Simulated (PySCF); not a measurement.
# Solver options tried on AsBr (triplet), part 3 of 4

PySCF 2.14.0; each run moves one setting of the base script, with the edits that it forces. Earlier steps stand in the parts before.

## 5. Convergence threshold 1e-13 hartree

Edit 3 changes convergence threshold: default → 1e-13 hartree.

The input, input.py:

```python
from pyscf import gto, scf, mcscf

mol = gto.M(
    atom='As 0 0 0; Br 0 0 2.29',
    basis='cc-pvdz',
    charge=0,
    spin=2,
    symmetry=True,
    verbose=4,
)
mf = scf.ROHF(mol)
mf.conv_tol = 1e-13
mf.kernel()
mc = mcscf.CASCI(mf, 5, 6)
mc.kernel()
mc.analyze()
mf.dip_moment()
print('orbital energies (hartree):', mf.mo_energy[..., max(0, mol.nelec[1]-3):mol.nelec[0]+3].round(4))
```

On the command line:

```console
$ OMP_NUM_THREADS=1 python input.py
```

The log of the run:

```text
[... 39 set-up lines left out, the same as in an earlier log ...]
SCF conv_tol = 1e-13
[... 7 set-up lines left out, the same as in an earlier log ...]
Set gradient conv threshold to 3.16228e-07
init E= -4804.70942008206
HOMO (E1y) = -0.148586296317143  LUMO (A1) = 0.00841468732758721
cycle= 1 E= -4806.55627616862  delta_E= -1.85  |g|= 0.169  |ddm|= 1.03
HOMO (E1y) = -0.191293186742753  LUMO (A1) = 0.065472846953067
cycle= 2 E= -4806.57176827286  delta_E= -0.0155  |g|= 0.0737  |ddm|= 0.261
HOMO (E1y) = -0.16000742713736  LUMO (A1) = 0.0851776947826584
cycle= 3 E= -4806.57478814698  delta_E= -0.00302  |g|= 0.0244  |ddm|= 0.0831
HOMO (E1y) = -0.161371116339038  LUMO (A1) = 0.0887199521870343
cycle= 4 E= -4806.57520013767  delta_E= -0.000412  |g|= 0.00658  |ddm|= 0.0356
HOMO (E1y) = -0.161695831511577  LUMO (A1) = 0.0881013038186169
cycle= 5 E= -4806.57523072731  delta_E= -3.06e-05  |g|= 0.00228  |ddm|= 0.00802
HOMO (E1y) = -0.161662896020564  LUMO (A1) = 0.0881432569424543
cycle= 6 E= -4806.57523682857  delta_E= -6.1e-06  |g|= 0.000495  |ddm|= 0.00461
HOMO (E1y) = -0.161603741907747  LUMO (A1) = 0.0881923292095435
cycle= 7 E= -4806.57523715981  delta_E= -3.31e-07  |g|= 7.28e-05  |ddm|= 0.00116
HOMO (E1y) = -0.161601329210261  LUMO (A1) = 0.0881857084894169
cycle= 8 E= -4806.57523716609  delta_E= -6.28e-09  |g|= 9.73e-06  |ddm|= 0.00017
HOMO (E1y) = -0.161597114596176  LUMO (A1) = 0.0881878362974235
cycle= 9 E= -4806.57523716616  delta_E= -7.09e-11  |g|= 2.1e-06  |ddm|= 1.53e-05
HOMO (E1y) = -0.161597436017598  LUMO (A1) = 0.0881876010917806
cycle= 10 E= -4806.57523716617  delta_E= -1e-11  |g|= 3.38e-07  |ddm|= 3.62e-06
HOMO (E1y) = -0.161597469395788  LUMO (A1) = 0.0881876163112498
cycle= 11 E= -4806.57523716617  delta_E= 2.73e-12  |g|= 7.87e-08  |ddm|= 6.3e-07
HOMO (E1y) = -0.161597459756233  LUMO (A1) = 0.0881876133978639
cycle= 12 E= -4806.57523716617  delta_E= -9.09e-13  |g|= 1.26e-08  |ddm|= 8.52e-08
HOMO (E1y) = -0.161597459571834  LUMO (A1) = 0.0881876127222025
cycle= 13 E= -4806.57523716618  delta_E= -6.37e-12  |g|= 7.64e-09  |ddm|= 8.56e-09
HOMO (E1y) = -0.161597459211678  LUMO (A1) = 0.0881876125264824
cycle= 14 E= -4806.57523716617  delta_E= 5.46e-12  |g|= 6.65e-09  |ddm|= 4.73e-09
HOMO (E1y) = -0.161597458036934  LUMO (A1) = 0.0881876128921706
cycle= 15 E= -4806.57523716617  delta_E=    0  |g|= 6.06e-09  |ddm|= 7.16e-09
HOMO (E1y) = -0.161597459552644  LUMO (A1) = 0.0881876122458307
Extra cycle  E= -4806.57523716617  delta_E= 6.37e-12  |g|= 2.61e-09  |ddm|= 7.7e-09
converged SCF energy = -4806.57523716617
Symmetries of active orbitals: E1x E1y E1x E1y A1
Active space CI wfn symmetry = A2

******** <class 'pyscf.mcscf.casci_symm.SymAdaptedCASCI'> ********
CAS (4e+2e, 5o), ncore = 31, nvir = 18
natorb = False
canonicalization = True
sorting_mo_energy = False
******** <class 'pyscf.fci.direct_spin1_symm.FCISolver'> ********
max. cycles = 200
conv_tol = 1e-08
davidson only = False
linear dependence = 1e-12
level shift = 0.001
max iter space = 12
nroots = 1
pspace_size = 400
spin = None
Input CI wfn symmetry = A2
Density matrix diagonal elements [1.99923555e+00 1.99923555e+00 1.00035158e+00 1.00035158e+00
 8.25753877e-04]
CASCI converged
CASCI E = -4806.57580230624  E(CI) = -6.94693121142336  S^2 = 2.0000000
Natural occ [1.99925132e+00 1.99925132e+00 1.00033580e+00 1.00033580e+00
 8.25753877e-04]
Natural orbital (expansion on meta-Lowdin AOs) in CAS space
               #1        #2        #3        #4        #5
0 As 1s          0.00000  -0.00000   0.00000  -0.00000  -0.00028
0 As 2s         -0.00000   0.00000  -0.00000   0.00000   0.00115
0 As 3s          0.00000  -0.00000   0.00000   0.00000   0.00164
0 As 4s          0.00000   0.00000   0.00000   0.00000   0.19769
0 As 5s          0.00000   0.00000   0.00000   0.00000   0.01004
0 As 2px         0.00010   0.00000   0.00095   0.00000  -0.00000
0 As 2py         0.00000   0.00010   0.00000   0.00095  -0.00000
0 As 2pz        -0.00000   0.00000   0.00000  -0.00000   0.00066
0 As 3px        -0.00135  -0.00000  -0.00532  -0.00000   0.00000
0 As 3py        -0.00000  -0.00135  -0.00000  -0.00532  -0.00000
0 As 3pz        -0.00000   0.00000  -0.00000  -0.00000  -0.00408
0 As 4px         0.22766   0.00000   0.97239  -0.00000   0.00000
0 As 4py        -0.00000   0.22766   0.00000   0.97239   0.00000
0 As 4pz         0.00000   0.00000   0.00000   0.00000   0.77463
0 As 5px        -0.01079   0.00000  -0.02592   0.00000  -0.00000
0 As 5py         0.00000  -0.01079  -0.00000  -0.02592   0.00000
0 As 5pz         0.00000   0.00000   0.00000   0.00000   0.16304
0 As 3dxy       -0.00000   0.00000   0.00000  -0.00000  -0.00000
0 As 3dyz        0.00000  -0.00196   0.00000  -0.00072   0.00000
0 As 3dz^2       0.00000  -0.00000   0.00000   0.00000   0.00213
0 As 3dxz       -0.00196   0.00000  -0.00072  -0.00000   0.00000
0 As 3dx2-y2    -0.00000   0.00000  -0.00000  -0.00000   0.00000
0 As 4dxy       -0.00000   0.00000   0.00000   0.00000  -0.00000
0 As 4dyz        0.00000   0.04260  -0.00000  -0.00194   0.00000
0 As 4dz^2       0.00000   0.00000   0.00000   0.00000  -0.07946
0 As 4dxz        0.04260   0.00000  -0.00194   0.00000  -0.00000
0 As 4dx2-y2     0.00000  -0.00000   0.00000  -0.00000   0.00000
1 Br 1s         -0.00000  -0.00000  -0.00000  -0.00000   0.00049
1 Br 2s          0.00000   0.00000   0.00000   0.00000  -0.00187
1 Br 3s          0.00000  -0.00000   0.00000   0.00000  -0.01831
1 Br 4s         -0.00000   0.00000  -0.00000   0.00000  -0.18835
1 Br 5s         -0.00000  -0.00000  -0.00000  -0.00000  -0.05413
1 Br 2px         0.00087  -0.00000  -0.00038   0.00000   0.00000
1 Br 2py        -0.00000   0.00087   0.00000  -0.00038   0.00000
1 Br 2pz        -0.00000   0.00000  -0.00000   0.00000   0.00067
1 Br 3px        -0.01032   0.00000   0.00204  -0.00000   0.00000
1 Br 3py         0.00000  -0.01032  -0.00000   0.00204   0.00000
1 Br 3pz         0.00000   0.00000   0.00000  -0.00000  -0.00474
1 Br 4px         0.97213  -0.00000  -0.22834  -0.00000   0.00000
1 Br 4py        -0.00000   0.97213   0.00000  -0.22834  -0.00000
1 Br 4pz         0.00000   0.00000  -0.00000   0.00000   0.51526
1 Br 5px         0.01023  -0.00000  -0.03230  -0.00000   0.00000
1 Br 5py         0.00000   0.01023  -0.00000  -0.03230  -0.00000
1 Br 5pz         0.00000   0.00000   0.00000   0.00000   0.14066
1 Br 3dxy        0.00000  -0.00000  -0.00000   0.00000   0.00000
1 Br 3dyz        0.00000   0.00061  -0.00000   0.00063   0.00000
1 Br 3dz^2      -0.00000   0.00000  -0.00000  -0.00000  -0.00086
1 Br 3dxz        0.00061   0.00000   0.00063  -0.00000   0.00000
1 Br 3dx2-y2     0.00000  -0.00000   0.00000   0.00000   0.00000
1 Br 4dxy       -0.00000   0.00000   0.00000   0.00000   0.00000
1 Br 4dyz       -0.00000  -0.03137   0.00000  -0.02379   0.00000
1 Br 4dz^2      -0.00000  -0.00000  -0.00000  -0.00000   0.06163
1 Br 4dxz       -0.03137   0.00000  -0.02379   0.00000   0.00000
1 Br 4dx2-y2     0.00000  -0.00000   0.00000  -0.00000   0.00000
<mo_coeff-mcscf|mo_coeff-hf>  1      1        1.00000000
<mo_coeff-mcscf|mo_coeff-hf>  2      2        1.00000000
<mo_coeff-mcscf|mo_coeff-hf>  3      3        1.00000000
<mo_coeff-mcscf|mo_coeff-hf>  4      4        1.00000000
<mo_coeff-mcscf|mo_coeff-hf>  5      5        1.00000000
<mo_coeff-mcscf|mo_coeff-hf>  6      6        1.00000000
<mo_coeff-mcscf|mo_coeff-hf>  7      7        1.00000000
<mo_coeff-mcscf|mo_coeff-hf>  8      8        1.00000000
<mo_coeff-mcscf|mo_coeff-hf>  9      9        1.00000000
<mo_coeff-mcscf|mo_coeff-hf>  10     10       1.00000000
<mo_coeff-mcscf|mo_coeff-hf>  11     11       1.00000000
<mo_coeff-mcscf|mo_coeff-hf>  12     12       1.00000000
<mo_coeff-mcscf|mo_coeff-hf>  13     13       1.00000000
<mo_coeff-mcscf|mo_coeff-hf>  14     14       1.00000000
<mo_coeff-mcscf|mo_coeff-hf>  15     15       1.00000000
<mo_coeff-mcscf|mo_coeff-hf>  16     16       1.00000000
<mo_coeff-mcscf|mo_coeff-hf>  17     17       1.00000000
<mo_coeff-mcscf|mo_coeff-hf>  18     18       1.00000000
<mo_coeff-mcscf|mo_coeff-hf>  19     19       1.00000000
<mo_coeff-mcscf|mo_coeff-hf>  20     20       1.00000000
<mo_coeff-mcscf|mo_coeff-hf>  21     21       1.00000000
<mo_coeff-mcscf|mo_coeff-hf>  22     22       1.00000000
<mo_coeff-mcscf|mo_coeff-hf>  23     23       1.00000000
<mo_coeff-mcscf|mo_coeff-hf>  24     24       1.00000000
<mo_coeff-mcscf|mo_coeff-hf>  25     25       1.00000000
<mo_coeff-mcscf|mo_coeff-hf>  26     26       1.00000000
<mo_coeff-mcscf|mo_coeff-hf>  27     27       1.00000000
<mo_coeff-mcscf|mo_coeff-hf>  28     28       1.00000000
<mo_coeff-mcscf|mo_coeff-hf>  29     29       0.99999892
<mo_coeff-mcscf|mo_coeff-hf>  30     30       0.99999698
<mo_coeff-mcscf|mo_coeff-hf>  31     31       0.99999797
<mo_coeff-mcscf|mo_coeff-hf>  32     32       1.00000000
<mo_coeff-mcscf|mo_coeff-hf>  33     33       1.00000000
<mo_coeff-mcscf|mo_coeff-hf>  34     34       1.00000000
<mo_coeff-mcscf|mo_coeff-hf>  35     35       1.00000000
<mo_coeff-mcscf|mo_coeff-hf>  36     36       1.00000000
<mo_coeff-mcscf|mo_coeff-hf>  37     37       0.99999494
<mo_coeff-mcscf|mo_coeff-hf>  38     38       0.99999412
<mo_coeff-mcscf|mo_coeff-hf>  39     39       0.99997136
<mo_coeff-mcscf|mo_coeff-hf>  40     40       0.99997136
<mo_coeff-mcscf|mo_coeff-hf>  41     41       0.99997138
<mo_coeff-mcscf|mo_coeff-hf>  42     42       0.99997138
<mo_coeff-mcscf|mo_coeff-hf>  43     43       0.99999593
<mo_coeff-mcscf|mo_coeff-hf>  44     44       0.99999595
<mo_coeff-mcscf|mo_coeff-hf>  45     45       0.99999595
<mo_coeff-mcscf|mo_coeff-hf>  46     46       0.99999943
<mo_coeff-mcscf|mo_coeff-hf>  47     47       0.99999943
<mo_coeff-mcscf|mo_coeff-hf>  48     48       0.99999800
<mo_coeff-mcscf|mo_coeff-hf>  49     49       0.99999595
<mo_coeff-mcscf|mo_coeff-hf>  50     50       0.99999595
<mo_coeff-mcscf|mo_coeff-hf>  51     51       0.99999789
<mo_coeff-mcscf|mo_coeff-hf>  52     52       0.99999854
<mo_coeff-mcscf|mo_coeff-hf>  53     53       0.99999854
<mo_coeff-mcscf|mo_coeff-hf>  54     54       0.99999938
** Largest CI components **
  [alpha occ-orbitals] [beta occ-orbitals]            CI coefficient
  [0 1 2 3]            [0 1]                           0.999602485773
 ** Mulliken pop on meta-lowdin orthogonal AOs  **
 ** Mulliken pop  **
pop of  0 As 1s           2.00000
pop of  0 As 2s           1.99999
pop of  0 As 3s           1.99975
pop of  0 As 4s           1.91248
pop of  0 As 5s           0.00349
pop of  0 As 2px          2.00000
pop of  0 As 2py          2.00000
pop of  0 As 2pz          2.00000
pop of  0 As 3px          1.99996
pop of  0 As 3py          1.99996
pop of  0 As 3pz          1.99994
pop of  0 As 4px          1.04954
pop of  0 As 4py          1.04954
pop of  0 As 4pz          0.73269
pop of  0 As 5px          0.00093
pop of  0 As 5py          0.00093
pop of  0 As 5pz          0.00864
pop of  0 As 3dxy         1.99995
pop of  0 As 3dyz         1.99994
pop of  0 As 3dz^2        1.99987
pop of  0 As 3dxz         1.99994
pop of  0 As 3dx2-y2      1.99995
pop of  0 As 4dxy         0.00005
pop of  0 As 4dyz         0.00368
pop of  0 As 4dz^2        0.01325
pop of  0 As 4dxz         0.00368
pop of  0 As 4dx2-y2      0.00005
pop of  1 Br 1s           2.00000
pop of  1 Br 2s           1.99995
pop of  1 Br 3s           1.99893
pop of  1 Br 4s           1.92044
pop of  1 Br 5s           0.00169
pop of  1 Br 2px          2.00000
pop of  1 Br 2py          2.00000
pop of  1 Br 2pz          2.00000
pop of  1 Br 3px          1.99997
pop of  1 Br 3py          1.99997
pop of  1 Br 3pz          1.99991
pop of  1 Br 4px          1.94176
pop of  1 Br 4py          1.94176
pop of  1 Br 4pz          1.39753
pop of  1 Br 5px          0.00128
pop of  1 Br 5py          0.00128
pop of  1 Br 5pz          0.00165
pop of  1 Br 3dxy         1.99998
pop of  1 Br 3dyz         1.99998
pop of  1 Br 3dz^2        1.99996
pop of  1 Br 3dxz         1.99998
pop of  1 Br 3dx2-y2      1.99998
pop of  1 Br 4dxy         0.00002
pop of  1 Br 4dyz         0.00255
pop of  1 Br 4dz^2        0.01067
pop of  1 Br 4dxz         0.00255
pop of  1 Br 4dx2-y2      0.00002
 ** Mulliken atomic charges  **
charge of    0As =      0.22181
charge of    1Br =     -0.22181
Mulliken spin population analysis on meta-Lowdin AOs:
 ** Mulliken pop on meta-lowdin orthogonal AOs  **
 ** Mulliken pop  **
pop of  0 As 1s          -0.00000
pop of  0 As 2s          -0.00000
pop of  0 As 3s          -0.00000
pop of  0 As 4s           0.00000
pop of  0 As 5s          -0.00000
pop of  0 As 2px          0.00000
pop of  0 As 2py          0.00000
pop of  0 As 2pz         -0.00000
pop of  0 As 3px          0.00003
pop of  0 As 3py          0.00003
pop of  0 As 3pz         -0.00000
pop of  0 As 4px          0.94517
pop of  0 As 4py          0.94517
pop of  0 As 4pz         -0.00000
pop of  0 As 5px          0.00067
pop of  0 As 5py          0.00067
pop of  0 As 5pz          0.00000
pop of  0 As 3dxy         0.00000
pop of  0 As 3dyz         0.00000
pop of  0 As 3dz^2       -0.00000
pop of  0 As 3dxz         0.00000
pop of  0 As 3dx2-y2      0.00000
pop of  0 As 4dxy         0.00000
pop of  0 As 4dyz         0.00000
pop of  0 As 4dz^2        0.00000
pop of  0 As 4dxz         0.00000
pop of  0 As 4dx2-y2      0.00000
pop of  1 Br 1s           0.00000
pop of  1 Br 2s           0.00000
pop of  1 Br 3s           0.00000
pop of  1 Br 4s          -0.00000
pop of  1 Br 5s           0.00000
pop of  1 Br 2px          0.00000
pop of  1 Br 2py          0.00000
pop of  1 Br 2pz          0.00000
pop of  1 Br 3px          0.00000
pop of  1 Br 3py          0.00000
pop of  1 Br 3pz          0.00000
pop of  1 Br 4px          0.05251
pop of  1 Br 4py          0.05251
pop of  1 Br 4pz          0.00000
pop of  1 Br 5px          0.00104
pop of  1 Br 5py          0.00104
pop of  1 Br 5pz         -0.00000
pop of  1 Br 3dxy         0.00000
pop of  1 Br 3dyz         0.00000
pop of  1 Br 3dz^2       -0.00000
pop of  1 Br 3dxz         0.00000
pop of  1 Br 3dx2-y2      0.00000
pop of  1 Br 4dxy         0.00000
pop of  1 Br 4dyz         0.00057
pop of  1 Br 4dz^2        0.00000
pop of  1 Br 4dxz         0.00057
pop of  1 Br 4dx2-y2      0.00000
 ** Mulliken atomic charges  **
charge of    0As =     31.10825
charge of    1Br =     34.89175
spop of 0 As 1s        -0.00000
spop of 0 As 2s        -0.00000
spop of 0 As 3s        -0.00000
spop of 0 As 4s         0.00000
spop of 0 As 5s        -0.00000
spop of 0 As 2px        0.00000
spop of 0 As 2py        0.00000
spop of 0 As 2pz       -0.00000
spop of 0 As 3px        0.00003
spop of 0 As 3py        0.00003
spop of 0 As 3pz       -0.00000
spop of 0 As 4px        0.94517
spop of 0 As 4py        0.94517
spop of 0 As 4pz       -0.00000
spop of 0 As 5px        0.00067
spop of 0 As 5py        0.00067
spop of 0 As 5pz        0.00000
spop of 0 As 3dxy       0.00000
spop of 0 As 3dyz       0.00000
spop of 0 As 3dz^2     -0.00000
spop of 0 As 3dxz       0.00000
spop of 0 As 3dx2-y2    0.00000
spop of 0 As 4dxy       0.00000
spop of 0 As 4dyz       0.00000
spop of 0 As 4dz^2      0.00000
spop of 0 As 4dxz       0.00000
spop of 0 As 4dx2-y2    0.00000
spop of 1 Br 1s         0.00000
spop of 1 Br 2s         0.00000
spop of 1 Br 3s         0.00000
spop of 1 Br 4s        -0.00000
spop of 1 Br 5s         0.00000
spop of 1 Br 2px        0.00000
spop of 1 Br 2py        0.00000
spop of 1 Br 2pz        0.00000
spop of 1 Br 3px        0.00000
spop of 1 Br 3py        0.00000
spop of 1 Br 3pz        0.00000
spop of 1 Br 4px        0.05251
spop of 1 Br 4py        0.05251
spop of 1 Br 4pz        0.00000
spop of 1 Br 5px        0.00104
spop of 1 Br 5py        0.00104
spop of 1 Br 5pz       -0.00000
spop of 1 Br 3dxy       0.00000
spop of 1 Br 3dyz       0.00000
spop of 1 Br 3dz^2     -0.00000
spop of 1 Br 3dxz       0.00000
spop of 1 Br 3dx2-y2    0.00000
spop of 1 Br 4dxy       0.00000
spop of 1 Br 4dyz       0.00057
spop of 1 Br 4dz^2      0.00000
spop of 1 Br 4dxz       0.00057
spop of 1 Br 4dx2-y2    0.00000
Mulliken atomic spins:
spin of  0As =      1.89175
spin of  1Br =      0.10825
Dipole moment(X, Y, Z, Debye):  0.00000,  0.00000, -1.66717
orbital energies (hartree): [-0.4541 -0.4397 -0.4397 -0.1616 -0.1616  0.0882  0.4233  0.4855]
```

It took 1.6 s on 1 thread of Arm Neoverse V1, shared host.

Result: E(SCF) = -4806.575237 Eh (no change), 15 cycles, E(CAS) − E(SCF) = -0.00057 Eh, μ = 1.67 D (of the SCF density).

Natural occupations of the active orbitals: 2.00, 2.00, 1.00, 1.00, 0.00. All lie within 0.1 of a whole number.

[end of part 3 of 4]
